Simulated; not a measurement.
# ScGaTe3: one candidate of a structure search, part 2 of 3

Where does this trial cell of ScGaTe3 go when cell and atoms are let free?

DFT PBE, scalar-relativistic, plane waves, PAW.

## 3. A loose first relaxation

File input.yaml:

```yaml
crystal:
  lattice:
    - [3.41991223, -3.46119379, 0.0]
    - [3.41991223, 3.46119379, 0.0]
    - [0.0, 0.0, 4.87250405]
  atoms:
    - { symbol: Sc, position: [0.5, 0.5, 0.0] }
    - { symbol: Ga, position: [0.0, 0.0, 0.5] }
    - { symbol: Te, position: [0.0, 0.0, 0.0] }
    - { symbol: Te, position: [0.0, 0.5, 0.5] }
    - { symbol: Te, position: [0.5, 0.0, 0.5] }
basis:
  ecutwfc: 420
kpoints:
  mp_grid: { grid: [4, 4, 4] }
hamiltonian:
  xc: pbe
scf:
  occupations: { method: gaussian, width: 0.1 }
  lower_state_search: "off"
output:
  forces: true
  stress: true
  eigenvalues: true
relax:
  adjacent_minimum: "off"
  f_tol: 0.04
  max_steps: 70
  cell: { stress_tol: 0.4 }
```

The run is started by

```
$ dft run input.yaml --threads 1 --pin off --max-ram 2560MiB --backend cpu --events-out ev --progress --plain --runs-dir out
```

Output:

```text
Warning: RAYON_NUM_THREADS=1 ignored (pool sized by the plan → 1); use --threads N
Engine: dft, x86_64-unknown-linux-gnu
Pseudopotentials: kind: paw
Pseudopotential: Sc, paw, valence charge 11, recommended cutoff 420 eV (normal), Sc.paw
Pseudopotential: Ga, paw, valence charge 13, recommended cutoff 420 eV (normal), Ga.paw
Pseudopotential: Te, paw, valence charge 16, recommended cutoff 420 eV (normal), Te.paw
Functional definition: PBE
  parameter kappa = 0.804
  parameter beta = 0.06672455060314922
  exchange = pbe_x(kappa = kappa, mu = beta*pi^2/3)
  correlation = pbe_c(beta = beta)
Crystal: 5 atoms, lattice volume = 115.351 Å³
Basis set: ecut = 420 eV, 2265 PW (Γ), exchange–correlation on 72×72×72 points (8 copies of the dense FFT grid, shifted against one another)
Bands: 44, of which v1, the nominal top of the filled ones, is band 36 counted from 1 (35 counted from 0)
Symmetry: 8 space group operations
Space group: Cmmm (ITA 65), of the structure as read, at distance tolerance 4.9e-5 Å
k-points: 21 of 64
Non-local potential: Sc, projectors of the file, l = 0: 3, l = 1: 2, l = 2: 3, l = 3: 1
Non-local potential: Ga, projectors of the file, l = 0: 2, l = 1: 2, l = 2: 3, l = 3: 1
Non-local potential: Te, projectors of the file, l = 0: 2, l = 1: 2, l = 2: 2, l = 3: 2
PAW form: soft (Blöchl's): semilocal exchange-correlation on the pseudo side does not see the compensation charge
PAW one-centre angular grid: Sc, 590 points (default); XC on 64 Gauss nodes
PAW one-centre angular grid: Ga, 590 points (default); XC on 64 Gauss nodes
PAW one-centre angular grid: Te, 590 points (default); XC on 64 Gauss nodes
Initial density: superposition of atomic densities (neutral atoms: chi_scale 0, normalization atom), corrected by the library's trained network
Initial wavefunctions: pseudopotential atomic-orbital guess
Functional: x = pbe(κ = 0.804, μ = 0.2195149727645171), c = pbe(β = 0.06672455060314922)
SCF iter   1: F=—  HF=-26856.337630 eV  |F-HF|=—  |Δ(HF+E_count)|=         —  Δρ=8.75e-3  dr2=1.90e-1  ethr=1.77e-3  ⟨swp⟩=7.2  Hψ=3862  notcnv=0
preconditioner: auto → Kerker (q_TF=auto, 2.522 Å⁻¹)  [metal: Δε(μ)=0.021 eV  Ē_g=10.586 eV  σ=0.100 eV  W_gap=0.12  n_scr=26 (ndim 8)  ℏωp=20.2 eV  f_vac=0.000  D(μ)=2.71/eV (n_scr^D=18)]
SCF iter   2: F=—  HF=-26856.317734 eV  |F-HF|=—  |Δ(HF+E_count)|=   1.99e-2  Δρ=4.98e-3  dr2=7.00e-2  ethr=2.64e-4  ⟨swp⟩=2.0  Hψ=1210  notcnv=0
SCF iter   3: F=—  HF=-26856.308198 eV  |F-HF|=—  |Δ(HF+E_count)|=   9.54e-3  Δρ=7.71e-4  dr2=5.05e-4  ethr=9.72e-5  ⟨swp⟩=2.0  Hψ=1038  notcnv=0
SCF iter   4: F=—  HF=-26856.308133 eV  |F-HF|=—  |Δ(HF+E_count)|=   6.48e-5  Δρ=2.61e-4  dr2=1.10e-4  ethr=7.01e-7  ⟨swp⟩=2.0  Hψ=1627  notcnv=0
SCF iter   5: F=—  HF=-26856.308132 eV  |F-HF|=—  |Δ(HF+E_count)|=   7.57e-7  Δρ=1.38e-4  dr2=2.18e-5  ethr=1.52e-7  ⟨swp⟩=2.0  Hψ=1234  notcnv=0
SCF iter   6: F=—  HF=-26856.308110 eV  |F-HF|=—  |Δ(HF+E_count)|=   2.26e-5  Δρ=5.13e-5  dr2=6.12e-6  ethr=3.03e-8  ⟨swp⟩=2.0  Hψ=1159  notcnv=0  defer=8
SCF iter   7: F=—  HF=-26856.308109 eV  |F-HF|=—  |Δ(HF+E_count)|=   5.83e-7  Δρ=1.50e-5  dr2=3.59e-7  ethr=8.50e-9  ⟨swp⟩=2.0  Hψ=1270  notcnv=0  defer=8
SCF iter   8: F=-26856.308109 eV  HF=-26856.308109 eV  |F-HF|=9.94e-9  |Δ(HF+E_count)|=   5.66e-8  Δρ=5.00e-6  dr2=4.21e-8  ethr=1.39e-10  ⟨swp⟩=9.9  Hψ=3920  notcnv=0
SCF 1 converged in 8 iterations: F = -26856.308109 eV  dr2 = 4.21e-8
relax step   1: F+E_penalty+E_count = -26856.30810911 eV  Δ(F+E_penalty+E_count) = +0.000e0 eV  max|allowed force component| = 3.471e-30 eV/Å  Δτ_max = 0.0000 Å  P = +22.872 GPa  Ω = 115.351 Å³  (8 SCF iters, dr2 threshold 1.00e-7 eV, accepted)
Crystal: 5 atoms, lattice volume = 132.889 Å³
Basis set: ecut = 420 eV, 2559 PW (Γ), exchange–correlation on 72×72×72 points (8 copies of the dense FFT grid, shifted against one another)
Initial density: handed on by an earlier stage of this run
Initial wavefunctions: those handed on with the density
iter 1 solved again at ethr=7.11e-4 eV; its pass at ethr=3.10e-3 eV (dr2=5.12e-1 eV) is discarded
SCF iter   1: F=—  HF=-26857.954932 eV  |F-HF|=—  |Δ(HF+E_count)|=         —  Δρ=1.17e-2  dr2=5.16e-1  ethr=7.11e-4  ⟨swp⟩=1.0  Hψ=5029  notcnv=0
preconditioner: auto → Resta (q_TF=auto, 2.463 Å⁻¹)  ε∞=4.6  [insulator: Δε(μ)=0.124 eV  Ē_g=9.882 eV  σ=0.100 eV  W_gap=0.56  n_scr=28 (ndim 8)  ℏωp=18.8 eV  f_vac=0.000  D(μ)=3.61/eV (n_scr^D=26)  ε∞_Penn≈4.6]
SCF iter   2: F=—  HF=-26857.903883 eV  |F-HF|=—  |Δ(HF+E_count)|=   5.10e-2  Δρ=5.78e-3  dr2=1.30e-1  ethr=7.11e-4  ⟨swp⟩=2.0  Hψ=1042  notcnv=0
SCF iter   3: F=—  HF=-26857.889390 eV  |F-HF|=—  |Δ(HF+E_count)|=   1.45e-2  Δρ=1.14e-3  dr2=2.82e-3  ethr=1.80e-4  ⟨swp⟩=2.0  Hψ=1039  notcnv=0
SCF iter   4: F=—  HF=-26857.889581 eV  |F-HF|=—  |Δ(HF+E_count)|=   1.91e-4  Δρ=4.60e-4  dr2=3.69e-4  ethr=3.92e-6  ⟨swp⟩=2.0  Hψ=1235  notcnv=0
SCF iter   5: F=—  HF=-26857.889331 eV  |F-HF|=—  |Δ(HF+E_count)|=   2.50e-4  Δρ=2.73e-4  dr2=2.39e-4  ethr=5.12e-7  ⟨swp⟩=2.0  Hψ=1191  notcnv=0
SCF iter   6: F=—  HF=-26857.889309 eV  |F-HF|=—  |Δ(HF+E_count)|=   2.20e-5  Δρ=8.04e-5  dr2=1.70e-5  ethr=3.32e-7  ⟨swp⟩=1.0  Hψ=924  notcnv=0
SCF iter   7: F=—  HF=-26857.889308 eV  |F-HF|=—  |Δ(HF+E_count)|=   7.82e-7  Δρ=2.23e-5  dr2=1.32e-6  ethr=2.36e-8  ⟨swp⟩=2.0  Hψ=1387  notcnv=0
SCF iter   8: F=-26857.889308 eV  HF=-26857.889308 eV  |F-HF|=1.96e-8  |Δ(HF+E_count)|=   1.90e-7  Δρ=3.59e-6  dr2=1.38e-8  ethr=6.94e-10  ⟨swp⟩=6.3  Hψ=3918  notcnv=0
SCF 2 converged in 8 iterations: F = -26857.889308 eV  dr2 = 1.38e-8
relax step   2: F+E_penalty+E_count = -26857.88930797 eV  Δ(F+E_penalty+E_count) = -1.581e0 eV  max|allowed force component| = 8.070e-29 eV/Å  Δτ_max = 0.0000 Å  P = +7.814 GPa  Ω = 132.889 Å³  energy of the carried Pulay correction = -4.309e-3 eV  (8 SCF iters, dr2 threshold 5.00e-7 eV, accepted)
Crystal: 5 atoms, lattice volume = 144.240 Å³
Basis set: ecut = 420 eV, 2845 PW (Γ), exchange–correlation on 72×72×72 points (8 copies of the dense FFT grid, shifted against one another)
iter 1 solved again at ethr=2.69e-4 eV; its pass at ethr=3.10e-3 eV (dr2=1.93e-1 eV) is discarded
SCF iter   1: F=—  HF=-26858.251419 eV  |F-HF|=—  |Δ(HF+E_count)|=         —  Δρ=6.50e-3  dr2=1.95e-1  ethr=2.69e-4  ⟨swp⟩=1.8  Hψ=4522  notcnv=0
preconditioner: auto → Kerker (q_TF=auto, 2.430 Å⁻¹)  [metal: Δε(μ)=0.033 eV  Ē_g=9.387 eV  σ=0.100 eV  W_gap=0.18  n_scr=32 (ndim 8)  ℏωp=18.0 eV  f_vac=0.000  D(μ)=5.00/eV (n_scr^D=32)]
SCF iter   2: F=—  HF=-26858.237568 eV  |F-HF|=—  |Δ(HF+E_count)|=   1.39e-2  Δρ=3.60e-3  dr2=6.46e-2  ethr=2.69e-4  ⟨swp⟩=1.0  Hψ=926  notcnv=0
SCF iter   3: F=—  HF=-26858.231234 eV  |F-HF|=—  |Δ(HF+E_count)|=   6.33e-3  Δρ=5.76e-4  dr2=3.91e-4  ethr=8.97e-5  ⟨swp⟩=1.0  Hψ=924  notcnv=0
SCF iter   4: F=—  HF=-26858.231190 eV  |F-HF|=—  |Δ(HF+E_count)|=   4.40e-5  Δρ=4.23e-4  dr2=1.61e-4  ethr=5.43e-7  ⟨swp⟩=3.0  Hψ=1783  notcnv=0
SCF iter   5: F=—  HF=-26858.230992 eV  |F-HF|=—  |Δ(HF+E_count)|=   1.98e-4  Δρ=1.14e-4  dr2=4.34e-5  ethr=2.24e-7  ⟨swp⟩=3.0  Hψ=1337  notcnv=0
SCF iter   6: F=—  HF=-26858.230993 eV  |F-HF|=—  |Δ(HF+E_count)|=   9.69e-7  Δρ=4.23e-5  dr2=3.65e-6  ethr=6.03e-8  ⟨swp⟩=2.0  Hψ=1088  notcnv=0
SCF iter   7: F=-26858.230993 eV  HF=-26858.230994 eV  |F-HF|=4.83e-7  |Δ(HF+E_count)|=   3.85e-7  Δρ=1.48e-5  dr2=4.62e-7  ethr=6.94e-10  ⟨swp⟩=7.0  Hψ=4111  notcnv=0
SCF 3 converged in 7 iterations: F = -26858.230993 eV  dr2 = 4.62e-7
relax step   3: F+E_penalty+E_count = -26858.23099321 eV  Δ(F+E_penalty+E_count) = -3.417e-1 eV  max|allowed force component| = 5.049e-30 eV/Å  Δτ_max = 0.0000 Å  P = +2.279 GPa  Ω = 144.240 Å³  energy of the carried Pulay correction = -6.791e-3 eV  (7 SCF iters, dr2 threshold 5.00e-7 eV, accepted)
[... from here on, the SCF cycles and remarks between the steps are left out ...]
relax step   4: F+E_penalty+E_count = -26858.27331836 eV  Δ(F+E_penalty+E_count) = -4.233e-2 eV  max|allowed force component| = 1.010e-29 eV/Å  Δτ_max = 0.0000 Å  P = +0.375 GPa  Ω = 149.504 Å³  energy of the carried Pulay correction = -7.870e-3 eV  (7 SCF iters, dr2 threshold 5.00e-7 eV, accepted)
relax step   5: F+E_penalty+E_count = -26858.27896929 eV  Δ(F+E_penalty+E_count) = -5.651e-3 eV  max|allowed force component| = 1.988e-29 eV/Å  Δτ_max = 0.0000 Å  P = -0.021 GPa  Ω = 150.726 Å³  energy of the carried Pulay correction = -8.115e-3 eV  (6 SCF iters, dr2 threshold 5.00e-7 eV, accepted)
relax step   6: F+E_penalty+E_count = -26858.28692498 eV  Δ(F+E_penalty+E_count) = -7.956e-3 eV  max|allowed force component| = 5.049e-29 eV/Å  Δτ_max = 0.0000 Å  P = -0.022 GPa  Ω = 150.724 Å³  energy of the carried Pulay correction = -8.115e-3 eV  (6 SCF iters, dr2 threshold 5.00e-7 eV, accepted)
relax step   7: F+E_penalty+E_count = -26858.33059671 eV  Δ(F+E_penalty+E_count) = -4.367e-2 eV  max|allowed force component| = 8.078e-29 eV/Å  Δτ_max = 0.0000 Å  P = +0.023 GPa  Ω = 150.459 Å³  energy of the carried Pulay correction = -8.062e-3 eV  (7 SCF iters, dr2 threshold 5.00e-7 eV, accepted)
relax step   8: F+E_penalty+E_count = -26858.38137795 eV  Δ(F+E_penalty+E_count) = -5.078e-2 eV  max|allowed force component| = 1.830e-29 eV/Å  Δτ_max = 0.0000 Å  P = +0.176 GPa  Ω = 149.598 Å³  energy of the carried Pulay correction = -7.890e-3 eV  (8 SCF iters, dr2 threshold 5.00e-7 eV, accepted)
relax step   9: F+E_penalty+E_count = -26858.38551377 eV  Δ(F+E_penalty+E_count) = -4.136e-3 eV  max|allowed force component| = 2.083e-29 eV/Å  Δτ_max = 0.0000 Å  P = +0.041 GPa  Ω = 149.890 Å³  energy of the carried Pulay correction = -7.949e-3 eV  (6 SCF iters, dr2 threshold 5.00e-7 eV, accepted)
relax step  10: F+E_penalty+E_count = -26858.38726651 eV  Δ(F+E_penalty+E_count) = -1.753e-3 eV  max|allowed force component| = 6.311e-30 eV/Å  Δτ_max = 0.0000 Å  P = -0.024 GPa  Ω = 150.181 Å³  energy of the carried Pulay correction = -8.008e-3 eV  (6 SCF iters, dr2 threshold 5.00e-7 eV, accepted)
relax step  11: F+E_penalty+E_count = -26858.44906387 eV  Δ(F+E_penalty+E_count) = -6.180e-2 eV  max|allowed force component| = 1.136e-29 eV/Å  Δτ_max = 0.0000 Å  P = +0.727 GPa  Ω = 150.181 Å³  stress off target by 1.50e0 GPa  SCF on the basis re-selected at this cell (its energy is not comparable with the rows above)  (8 SCF iters)
relax step  12: F+E_penalty+E_count = -26858.48916764 eV  Δ(F+E_penalty+E_count) = -4.010e-2 eV  max|allowed force component| = 1.010e-29 eV/Å  Δτ_max = 0.0000 Å  P = +0.275 GPa  Ω = 152.298 Å³  energy of the carried Pulay correction = -3.802e-4 eV  (7 SCF iters, dr2 threshold 5.00e-7 eV, accepted)
relax step  13: F+E_penalty+E_count = -26858.59323107 eV  Δ(F+E_penalty+E_count) = -1.041e-1 eV  max|allowed force component| = 2.840e-30 eV/Å  Δτ_max = 0.0000 Å  P = +1.157 GPa  Ω = 151.680 Å³  energy of the carried Pulay correction = -2.570e-4 eV  (9 SCF iters, dr2 threshold 5.00e-7 eV, accepted)
relax step  14: F+E_penalty+E_count = -26858.74166927 eV  Δ(F+E_penalty+E_count) = -1.484e-1 eV  max|allowed force component| = 4.355e-29 eV/Å  Δτ_max = 0.0000 Å  P = +1.978 GPa  Ω = 152.602 Å³  energy of the carried Pulay correction = -4.155e-4 eV  (8 SCF iters, dr2 threshold 5.00e-7 eV, accepted)
relax step  15: F+E_penalty+E_count = -26858.79470470 eV  Δ(F+E_penalty+E_count) = -5.304e-2 eV  max|allowed force component| = 5.049e-30 eV/Å  Δτ_max = 0.0000 Å  P = +0.350 GPa  Ω = 160.029 Å³  energy of the carried Pulay correction = -1.804e-3 eV  (8 SCF iters, dr2 threshold 5.00e-7 eV, accepted)
relax step  16: F+E_penalty+E_count = -26858.78717747 eV  Δ(F+E_penalty+E_count) = +7.527e-3 eV  max|allowed force component| = 1.010e-29 eV/Å  Δτ_max = 0.0000 Å  P = -0.795 GPa  Ω = 162.268 Å³  energy of the carried Pulay correction = -2.238e-3 eV  (6 SCF iters, dr2 threshold 5.00e-7 eV, rejected (line search))
relax step  17: F+E_penalty+E_count = -26858.80182997 eV  Δ(F+E_penalty+E_count) = -7.125e-3 eV  max|allowed force component| = 1.112e-29 eV/Å  Δτ_max = 0.0000 Å  P = -0.039 GPa  Ω = 160.529 Å³  energy of the carried Pulay correction = -1.900e-3 eV  (9 SCF iters, accepted)
Basis set: ecut = 420 eV, 3153 PW (Γ), exchange–correlation on 80×80×80 points (8 copies of the dense FFT grid, shifted against one another)
iter 1 solved again at ethr=2.36e-7 eV; its pass at ethr=3.10e-3 eV (dr2=1.70e-4 eV) is discarded
SCF iter   1: F=—  HF=-26858.798214 eV  |F-HF|=—  |Δ(HF+E_count)|=         —  Δρ=9.53e-4  dr2=4.92e-5  ethr=2.36e-7  ⟨swp⟩=3.5  Hψ=5932  notcnv=0
preconditioner: auto → LDOS  [metal: Δε(μ)=0.052 eV  Ē_g=9.338 eV  σ=0.100 eV  W_gap=0.29  n_scr=32 (ndim 8)  ℏωp=17.1 eV  f_vac=0.040  D(μ)=4.46/eV (n_scr^D=24)  β→1.0]
SCF iter   2: F=—  HF=-26858.810169 eV  |F-HF|=—  |Δ(HF+E_count)|=   1.20e-2  Δρ=1.20e-4  dr2=2.51e-5  ethr=6.84e-8  ⟨swp⟩=2.0  Hψ=1378  notcnv=0
SCF iter   3: F=—  HF=-26858.810121 eV  |F-HF|=—  |Δ(HF+E_count)|=   4.77e-5  Δρ=7.46e-5  dr2=4.82e-6  ethr=3.49e-8  ⟨swp⟩=2.0  Hψ=1269  notcnv=0
SCF iter   4: F=—  HF=-26858.810150 eV  |F-HF|=—  |Δ(HF+E_count)|=   2.88e-5  Δρ=1.89e-5  dr2=5.88e-7  ethr=6.70e-9  ⟨swp⟩=2.0  Hψ=1252  notcnv=0
SCF iter   5: F=—  HF=-26858.810152 eV  |F-HF|=—  |Δ(HF+E_count)|=   2.05e-6  Δρ=6.21e-6  dr2=8.09e-8  ethr=8.16e-10  ⟨swp⟩=3.0  Hψ=1732  notcnv=0
SCF iter   6: F=—  HF=-26858.810152 eV  |F-HF|=—  |Δ(HF+E_count)|=   7.55e-8  Δρ=3.12e-6  dr2=3.16e-8  ethr=1.12e-10  ⟨swp⟩=2.0  Hψ=1290  notcnv=0
SCF iter   7: F=-26858.810152 eV  HF=-26858.810152 eV  |F-HF|=8.37e-11  |Δ(HF+E_count)|=  2.91e-10  Δρ=6.09e-7  dr2=8.46e-10  ethr=4.44e-12  ⟨swp⟩=4.5  Hψ=3565  notcnv=0
SCF 18 converged in 7 iterations: F = -26858.810152 eV  dr2 = 8.46e-10
relax step  18: F+E_penalty+E_count = -26858.81015191 eV  Δ(F+E_penalty+E_count) = -8.322e-3 eV  max|allowed force component| = 1.010e-29 eV/Å  Δτ_max = 0.0000 Å  P = +0.058 GPa  Ω = 160.529 Å³  stress off target by 3.72e-1 GPa  SCF on the basis re-selected at this cell (its energy is not comparable with the rows above)  (7 SCF iters)
basis re-selected at this cell: Δ(F+E_penalty+E_count) = -8.322e-3 eV, ΔP = +0.097 GPa vs the last step (what re-selecting the basis moved, of the pressure what is left beyond the Pulay correction that the steps carried, after the strain that the cell walked since its last selection, with what the two solves' SCF thresholds leave and, on support functions, any second-order correction that the steps lacked; it is no measure of the basis error at this ecutwfc). The dense FFT grid was sized anew with the basis: this SCF ran on 40×40×40 points, the steps before it on 36×36×40, so part of this shift can come from that change (see relax.cell in the input reference). This SCF's stress stands 3.72e-1 GPa from its target on what of the cell is left free (relax.cell.stress_tol is 4.00e-1 GPa) and its largest allowed force component is 1.01e-29 eV/Å (relax.f_tol is 4.00e-2 eV/Å): within both
SCF converged after 7 iterations
Free energy (F): -26858.810152 eV
Harris-Foulkes:  -26858.810152 eV  (|F-HF|=8.37e-11)
Internal energy: -26858.787886 eV  (E = F + TS)
E sigma→0 (E₀):  -26858.799019 eV
Entropy (-TS):   -0.022266 eV (-4.453 meV/atom)
Fermi energy:    8.287706 eV
--- Per-component energies (eV) ---
  E_band       = -1081.860061
  E_kinetic    = 914.659875
  E_local      = -7541.082152  (includes V_loc(G=0)·N_el)
  E_nonlocal   = -423.477848
  E_hartree    = 4064.782078
  E_xc         = -545.221427
  E_vxc        = -497.883452  (∫ρ·V_xc dr)
  E_paw        = -16929.239480  (= ΣΔE_a)
  E_vpaw       = -1663.640348  (= ΣTr[D̂ρ^β])
  E_aug_tail   = -0.000639  (compensation charges beyond the density's cutoff)
  E_ewald      = -6399.208294
  E_smearing   = -0.022266  (= −TS)
  E_closure    = -0.000000  (closes the sum)
  Σ components = -26858.810152   (vs F -26858.810152, Δ=0.00e0)
--- Forces (eV/Å), atoms counted from 1 ---
  atom   1  Sc     0.00000000     0.00000000     0.00000000
  atom   2  Ga     0.00000000     0.00000000     0.00000000
  atom   3  Te    -0.00000000     0.00000000     0.00000000
  atom   4  Te     0.00000000    -0.00000000     0.00000000
  atom   5  Te     0.00000000     0.00000000     0.00000000
  max |Σ_I F_I| component: 1.50e-29 eV/Å
--- Stress (GPa, compression-positive) ---
        0.100720       0.000000       0.000000
        0.000000       0.371718       0.000000
        0.000000       0.000000      -0.298287
  P = ⅓ Tr σ = 0.0581 GPa (0.581 kbar)
--- Band table (eV; the first three rows and the last of 21) ---
  k-point 0: bands = ["-43.2970", "-29.1834", "-29.1289", "-29.0899", "-29.0556", "-29.0307", "-28.9937", "-28.9260", "-28.9208", "-28.9188", "-28.9031", "-28.6092", "-28.5800", "-28.5533", "-28.4851", "-28.4769", "-22.0073", "-21.9314", "-21.7224", "-7.1560", "-7.1245", "-7.0609", "-7.0475", "-7.0349", "-4.9951", "-2.6758", "-1.4970", "1.8962", "3.2364", "3.9618", "4.1601", "4.2408", "6.6330", "6.6772", "7.0630", "7.5055", "7.8594", "8.2061", "8.2308", "8.2633", "8.3320", "9.1160", "11.7312", "11.8837"]
  k-point 1: bands = ["-43.2970", "-29.1834", "-29.1289", "-29.0899", "-29.0556", "-29.0307", "-28.9937", "-28.9259", "-28.9208", "-28.9188", "-28.9031", "-28.6091", "-28.5800", "-28.5534", "-28.4851", "-28.4769", "-22.0073", "-21.9314", "-21.7224", "-7.1532", "-7.1245", "-7.0577", "-7.0482", "-7.0356", "-4.8985", "-2.8707", "-1.4874", "1.9388", "2.6819", "4.2692", "4.3633", "4.6343", "6.0669", "6.6879", "6.7799", "7.0118", "8.2258", "8.5280", "8.5501", "8.7046", "8.7573", "9.2938", "11.2231", "11.7558"]
  k-point 2: bands = ["-43.2970", "-29.1834", "-29.1289", "-29.0899", "-29.0556", "-29.0307", "-28.9937", "-28.9259", "-28.9208", "-28.9188", "-28.9031", "-28.6090", "-28.5800", "-28.5534", "-28.4851", "-28.4769", "-22.0073", "-21.9315", "-21.7224", "-7.1506", "-7.1244", "-7.0544", "-7.0488", "-7.0362", "-4.7822", "-3.0837", "-1.4778", "1.9828", "2.4746", "4.3069", "4.5884", "4.7271", "5.4461", "6.3568", "6.7179", "8.3474", "8.4001", "8.7550", "8.7633", "8.8856", "9.0421", "9.6050", "9.8380", "11.1174"]
  k-point 20: bands = ["-43.2970", "-29.1832", "-29.1284", "-29.0898", "-29.0558", "-29.0307", "-28.9936", "-28.9260", "-28.9207", "-28.9184", "-28.9032", "-28.6090", "-28.5800", "-28.5534", "-28.4851", "-28.4769", "-22.0076", "-21.9315", "-21.7225", "-7.1164", "-7.1062", "-7.0565", "-7.0516", "-7.0372", "-4.5022", "-3.0001", "-1.7997", "-0.3459", "2.8758", "3.8319", "4.8558", "6.9853", "7.2084", "7.8499", "8.0611", "8.1125", "8.1349", "8.3905", "8.4502", "8.5637", "8.9071", "10.0708", "10.2613", "10.2723"]
--- Relaxed structure (16 steps of the walk, 15 accepted, 2 SCFs on fresh bases) ---
  F+E_penalty+E_count = -26858.81015191 eV   max|allowed force component| = 1.010e-29 eV/Å   (the final SCF, on the basis selected at the relaxed cell)
  cell:  # Å, volume = 160.5288 Å³
    - [2.9709652847969825, -4.732385076881131, 0.0]
    - [2.9709652847969825, 4.732385076881131, 0.0]
    - [0.0, 0.0, 5.708805074211916]
  atoms:
    - { symbol: Sc, position: [0.5, 0.5, 0.0] }
    - { symbol: Ga, position: [1.247097090281785e-34, 5.585085711803438e-35, 0.5] }
    - { symbol: Te, position: [2.6158132963968737e-35, -4.270071894617538e-35, 0.0] }
    - { symbol: Te, position: [0.0, 0.5, 0.5] }
    - { symbol: Te, position: [0.5, 0.0, 0.5] }
```

Run time: 5.7 min. Hardware: 1 thread of Intel Xeon at 2.50GHz (Skylake/Cascade Lake), shared host; peak memory 0.52 GiB.

The steps of the relaxation:

| step | E - E(step 1) (eV/cell) | largest force component (eV/Å) | pressure (GPa) | volume (Å³) |
| --- | --- | --- | --- | --- |
| 1 | 0.0000 | 0.0000 | 22.87 | 115.35 |
| 2 | -1.5812 | 0.0000 | 7.81 | 132.89 |
| 3 | -1.9229 | 0.0000 | 2.28 | 144.24 |
| 4 | -1.9652 | 0.0000 | 0.37 | 149.50 |
| 5 | -1.9709 | 0.0000 | -0.02 | 150.73 |
| 6 | -1.9788 | 0.0000 | -0.02 | 150.72 |
| 7 | -2.0225 | 0.0000 | 0.02 | 150.46 |
| 8 | -2.0733 | 0.0000 | 0.18 | 149.60 |
| 9 | -2.0774 | 0.0000 | 0.04 | 149.89 |
| 10 | -2.0792 | 0.0000 | -0.02 | 150.18 |
| 11 | -2.1410 | 0.0000 | 0.73 | 150.18 |
| 12 | -2.1811 | 0.0000 | 0.28 | 152.30 |
| 13 | -2.2851 | 0.0000 | 1.16 | 151.68 |
| 14 | -2.4336 | 0.0000 | 1.98 | 152.60 |
| 15 | -2.4866 | 0.0000 | 0.35 | 160.03 |
| 16 | -2.4791 | 0.0000 | -0.80 | 162.27 |
| 17 | -2.4937 | 0.0000 | -0.04 | 160.53 |
| 18 | -2.5020 | 0.0000 | 0.06 | 160.53 |

Step 1 is the start. Steps 11, 18 each repeat the geometry before them on a plane-wave basis chosen anew, so the energy can jump there without any move. Step 16 was tried and not accepted.

Lengths and angles in the start's conventional setting:

|  | before | after | change |
| --- | --- | --- | --- |
| a (Å) | 6.840 | 5.942 | -13.1 % |
| b (Å) | 6.922 | 9.465 | +36.7 % |
| c (Å) | 4.873 | 5.709 | +17.2 % |
| volume (Å³/atom) | 23.07 | 32.11 | +39.2 % |
| shortest distance (Å) | 2.433 | 2.794 | +14.8 % |
| space group (0.01 Å) | Cmmm | Cmmm | same |

Forces and stress were held to the start's 8 operations: a distortion of lower symmetry was not tested.

(Part 2 of 3 ends here.)
